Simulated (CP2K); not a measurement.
# PM6 run of C2H4FNSi (SMILES FC1=N[SiH2]C1)

Aim: the energy difference between two shapes of C2H4FNSi at PM6, from 2 runs. 

The calculation is run with CP2K 2026.2.

3 further runs of the same task are left out: 2 that didn't finish, 1 set aside as unsound or not needed.

## 1. The structure to begin with

C2H4FNSi has 9 atoms, charge 0, and is taken as a singlet. As SMILES, `FC1=N[SiH2]C1`. Geometry: relaxed at GFN2-xTB.

Bond lengths: F1–C2 1.326 Å, C2–N3 1.271 Å, N3–Si4 1.785 Å, C2–C5 1.482 Å, Si4–C5 1.938 Å, Si4–H6 1.451 Å, Si4–H7 1.451 Å, C5–H8 1.087 Å, C5–H9 1.087 Å. Some angles: F1–C2–N3 123.5°, F1–C2–C5 124.1°, N3–C2–C5 112.5°, C2–N3–Si4 91.8°, N3–Si4–C5 75.8°, C2–C5–Si4 79.9°, N3–Si4–H6 113.4°, N3–Si4–H7 113.3°, C5–Si4–H6 115.0°, C5–Si4–H7 115.0°.

## 2. Energy and gradient at PM6

run.inp reads:

```
&GLOBAL
   PROJECT run
   RUN_TYPE ENERGY_FORCE
   PRINT_LEVEL MEDIUM
&END

&FORCE_EVAL
   METHOD QUICKSTEP
   &DFT
      &QS
         METHOD PM6
         EPS_DEFAULT 1.0E-10
         &SE
            &COULOMB
               CUTOFF [angstrom] 50
               RC_RANGE [angstrom] 0
            &END
            &EXCHANGE
               CUTOFF [angstrom] 50
               RC_RANGE [angstrom] 0
            &END
         &END
      &END
      ! no periodic images
      &POISSON
         PERIODIC NONE
         POISSON_SOLVER ANALYTIC
      &END
      ! SCF settings
      &SCF
         SCF_GUESS ATOMIC
         EPS_SCF 1.0E-06
         MAX_SCF 150
         ADDED_MOS 8
         &DIAGONALIZATION
            ALGORITHM STANDARD
         &END
         &MIXING
            METHOD DIRECT_P_MIXING
            ALPHA 0.4
         &END
      &END
      &PRINT
         &MOMENTS
            PERIODIC F
            REFERENCE COM
            MAX_MOMENT 1
         &END
         &MO ON
            ENERGIES T
            OCCUPATION_NUMBERS T
            NDIGITS 6
            &EACH
               QS_SCF 0
            &END
            ADD_LAST NUMERIC
         &END
         &HIRSHFELD OFF
         &END
      &END
   &END
   &SUBSYS
      ! box in angstrom
      &CELL
         ABC 18.8 20 19.6
         PERIODIC NONE
      &END
      &COORD
         F      1.539420    -1.756750     0.687130
         C      0.824550    -0.771340     0.160890
         N      1.150090    -0.161580    -0.905250
         Si    -0.292200     0.885880    -0.813500
         C     -0.438770    -0.259510     0.742310
         H      0.020030     2.273830    -0.526930
         H     -1.261130     0.622650    -1.861340
         H     -1.229240    -1.004200     0.784120
         H     -0.312740     0.171020     1.732570
      &END
      &TOPOLOGY
         &CENTER_COORDINATES
         &END
      &END
   &END
   &PRINT
      &FORCES ON
      &END
   &END
&END
```

Started as:

```bash
$ OMP_NUM_THREADS=1 cp2k.psmp run.inp > run.out
```

The log of the run:

```text
CP2K| version string:                                       CP2K version 2026.2
[...]
 GLOBAL| Method name                                                        CP2K
[...]
 GLOBAL| Run type                                                   ENERGY_FORCE
[...]
                             - Atoms:                                          9
[...]
                             - Spherical basis functions:                     29
[...]
 Number of electrons:                                                         28
[...]
     1 P_Mix/Diag. 0.40E+00    0.0     0.74199628       -31.1306548417 -3.11E+01
[...]
    17 DIIS/Diag.  0.27E-06    0.0     0.00000096       -37.5479473899 -3.85E-11
  *** SCF run converged in    17 steps ***
  Core-core repulsion energy [eV]:                           1919.20289573812897
  Core Hamiltonian energy [eV]:                             -1665.45154363198390
  Two-electron integral energy [eV]:                        -2550.96592311449103
  Electronic energy [eV]:                                   -2940.93450518922964
  Total energy [eV]:                                        -1021.73160945110044
  Atomic reference energy [eV]:                              1021.20622203407083
  Heat of formation [kcal/mol]:                               -12.11572262061547
[...]
 SE_DIPOLE| Moment [Debye]          3.12813495      -1.54457021      -1.10996262
 SE_DIPOLE| Derivative [a.u.]       0.00000000       0.00000000       0.00000000
 ENERGY| Total FORCE_EVAL ( QS ) energy [hartree]            -37.547947389855871
 FORCES| Atomic forces [hartree/bohr]
 FORCES|   Atom     x               y               z               |f|
 FORCES|      1 -1.22390941E-03 -8.49249644E-04  2.35466483E-03   2.78632835E-03
 FORCES|      2  4.57381160E-03 -2.39636166E-02  2.45780915E-02   3.46302939E-02
 FORCES|      3  3.92964970E-02  1.23309261E-02 -5.27808995E-02   6.69484112E-02
 FORCES|      4 -9.74190725E-03 -9.34981291E-04  1.03300721E-02   1.42298748E-02
 FORCES|      5 -1.55255935E-02  5.42429492E-03  8.77486420E-03   1.86404203E-02
 FORCES|      6 -2.07346412E-03  4.06322285E-03 -1.94864815E-03   4.96047004E-03
 FORCES|      7 -2.69101289E-03  3.33251322E-03 -2.58335403E-03   5.00209084E-03
 FORCES|      8 -8.43900852E-03 -2.55459682E-03  3.31688305E-03   9.42043220E-03
 FORCES|      9 -4.17541289E-03  3.15148727E-03  7.95832596E-03   9.52370185E-03
 FORCES| Sum    -1.24900090E-16  5.13478149E-16 -8.81239526E-16
 FORCES| Total atomic force                                       1.02754219E-15
[...]
```

Wall time 0.95 s (1 thread of Intel Xeon 6975P-C (Granite Rapids), shared host); peak memory 0.18 GiB.

## 3. The distorted shape, same level

job.inp reads:

```
&FORCE_EVAL
 METHOD QS
 &DFT
  &QS
   METHOD PM6
   EPS_DEFAULT 1.0E-10
   &SE
    &COULOMB
     CUTOFF [angstrom] 50
     RC_RANGE [angstrom] 0
    &END COULOMB
    &EXCHANGE
     CUTOFF [angstrom] 50
     RC_RANGE [angstrom] 0
    &END EXCHANGE
   &END SE
  &END QS
  &POISSON
   PERIODIC NONE
   POISSON_SOLVER ANALYTIC
  &END POISSON
  # self-consistent field
  &SCF
   SCF_GUESS ATOMIC
   EPS_SCF 1.0E-06
   MAX_SCF 150
   ADDED_MOS 8
   &DIAGONALIZATION
    ALGORITHM STANDARD
   &END DIAGONALIZATION
   &MIXING
    METHOD DIRECT_P_MIXING
    ALPHA 0.4
   &END MIXING
  &END SCF
  &PRINT
   &MOMENTS
    PERIODIC F
    REFERENCE COM
    MAX_MOMENT 1
   &END MOMENTS
   &MO ON
    ENERGIES T
    OCCUPATION_NUMBERS T
    NDIGITS 6
    &EACH
     QS_SCF 0
    &END EACH
    ADD_LAST NUMERIC
   &END MO
   &HIRSHFELD OFF
   &END HIRSHFELD
  &END PRINT
 &END DFT
 &SUBSYS
  &CELL
   ABC 18.8 20 19.6
   PERIODIC NONE
  &END CELL
  &COORD
   F      1.539420    -1.756750     0.687130
   C      1.582522    -1.078430    -0.187953
   N      1.150090    -0.161580    -0.905250
   Si    -0.292200     0.885880    -0.813500
   C     -0.438770    -0.259510     0.742310
   H      0.020030     2.273830    -0.526930
   H     -1.261130     0.622650    -1.861340
   H     -1.229240    -1.004200     0.784120
   H     -0.312740     0.171020     1.732570
  &END COORD
  &TOPOLOGY
   &CENTER_COORDINATES
   &END CENTER_COORDINATES
  &END TOPOLOGY
 &END SUBSYS
 # extra output
 &PRINT
  &FORCES ON
  &END FORCES
 &END PRINT
&END FORCE_EVAL
&GLOBAL
 PROJECT job
 RUN_TYPE ENERGY_FORCE
 PRINT_LEVEL MEDIUM
&END GLOBAL
```

Started as:

```bash
$ OMP_NUM_THREADS=1 cp2k.psmp -i job.inp > job.out 2>&1
```

The log of the run:

```text
CP2K| version string:                                       CP2K version 2026.2
[...]
 GLOBAL| Method name                                                        CP2K
[...]
 GLOBAL| Run type                                                   ENERGY_FORCE
[...]
                             - Atoms:                                          9
[...]
                             - Spherical basis functions:                     29
[...]
 Number of electrons:                                                         28
[...]
     1 P_Mix/Diag. 0.40E+00    0.0     0.73473989       -31.0536942288 -3.11E+01
[...]
    23 DIIS/Diag.  0.97E-07    0.0     0.00000038       -37.3585544189 -2.10E-12
  *** SCF run converged in    23 steps ***
  Core-core repulsion energy [eV]:                           1883.47858925335981
  Core Hamiltonian energy [eV]:                             -1648.07377649433624
  Two-electron integral energy [eV]:                        -2503.96555475524474
  Electronic energy [eV]:                                   -2900.05655387195839
  Total energy [eV]:                                        -1016.57796461859880
  Atomic reference energy [eV]:                              1021.20622203407083
  Heat of formation [kcal/mol]:                               106.73015996404459
[...]
 SE_DIPOLE| Moment [Debye]         -0.61228831      -0.23537340       0.87339538
 SE_DIPOLE| Derivative [a.u.]       0.00000000       0.00000000       0.00000000
 ENERGY| Total FORCE_EVAL ( QS ) energy [hartree]            -37.358554418895316
 FORCES| Atomic forces [hartree/bohr]
 FORCES|   Atom     x               y               z               |f|
 FORCES|      1 -1.19356146E-02 -1.74298284E-01  2.25673296E-01   2.85395843E-01
 FORCES|      2  2.58868842E-02  2.12542449E-01 -2.86307450E-01   3.57514166E-01
 FORCES|      3  2.83337112E-02 -6.61675856E-02  5.45508577E-02   9.03146978E-02
 FORCES|      4 -1.65234706E-02 -3.99116899E-02  6.49472160E-02   7.80006983E-02
 FORCES|      5 -5.61028241E-02  6.93212696E-02 -3.12380207E-02   9.44922179E-02
 FORCES|      6  1.18133351E-03  6.11011834E-03 -4.38526655E-03   7.61312404E-03
 FORCES|      7 -1.23633224E-03  3.08639421E-03 -6.89311473E-03   7.65306326E-03
 FORCES|      8  1.67567200E-02 -3.34182357E-03 -6.57566292E-03   1.83083258E-02
 FORCES|      9  1.36395927E-02 -7.34084809E-03 -9.77185511E-03   1.83143575E-02
 FORCES| Sum     6.10622664E-16  1.11022302E-16 -7.63278329E-17
 FORCES| Total atomic force                                       6.25309465E-16
[...]
```

Wall time 0.95 s (1 thread of Intel Xeon 6975P-C (Granite Rapids), shared host); peak memory 0.19 GiB.

## 4. Summary of results

Level: PM6.

```
                                                  quantity           value
                                 first shape: total energy    -37.54795 Eh
                                first shape: dipole moment          3.66 D
                                  first shape: HOMO energy        -9.93 eV
                                  first shape: LUMO energy        -0.27 eV
                                first shape: HOMO–LUMO gap         9.66 eV
    first shape: heat of formation at this unrelaxed shape  -12.1 kcal/mol
                     first shape: largest force on an atom      3.443 eV/Å
                             distorted shape: total energy    -37.35855 Eh
                            distorted shape: dipole moment          1.09 D
                              distorted shape: HOMO energy        -7.28 eV
                              distorted shape: LUMO energy        -1.26 eV
                            distorted shape: HOMO–LUMO gap         6.02 eV
distorted shape: heat of formation at this unrelaxed shape  106.7 kcal/mol
                 distorted shape: largest force on an atom     18.384 eV/Å
                    energy change with the atoms displaced        5.154 eV
```

In words: With the atoms displaced the energy rises by 5.15 eV (119 kcal/mol). The first shape isn't relaxed at this level, so the change isn't measured from a minimum. The largest force (first shape) is 3.44 eV/Å: the shape isn't a stationary point for this species at this level.
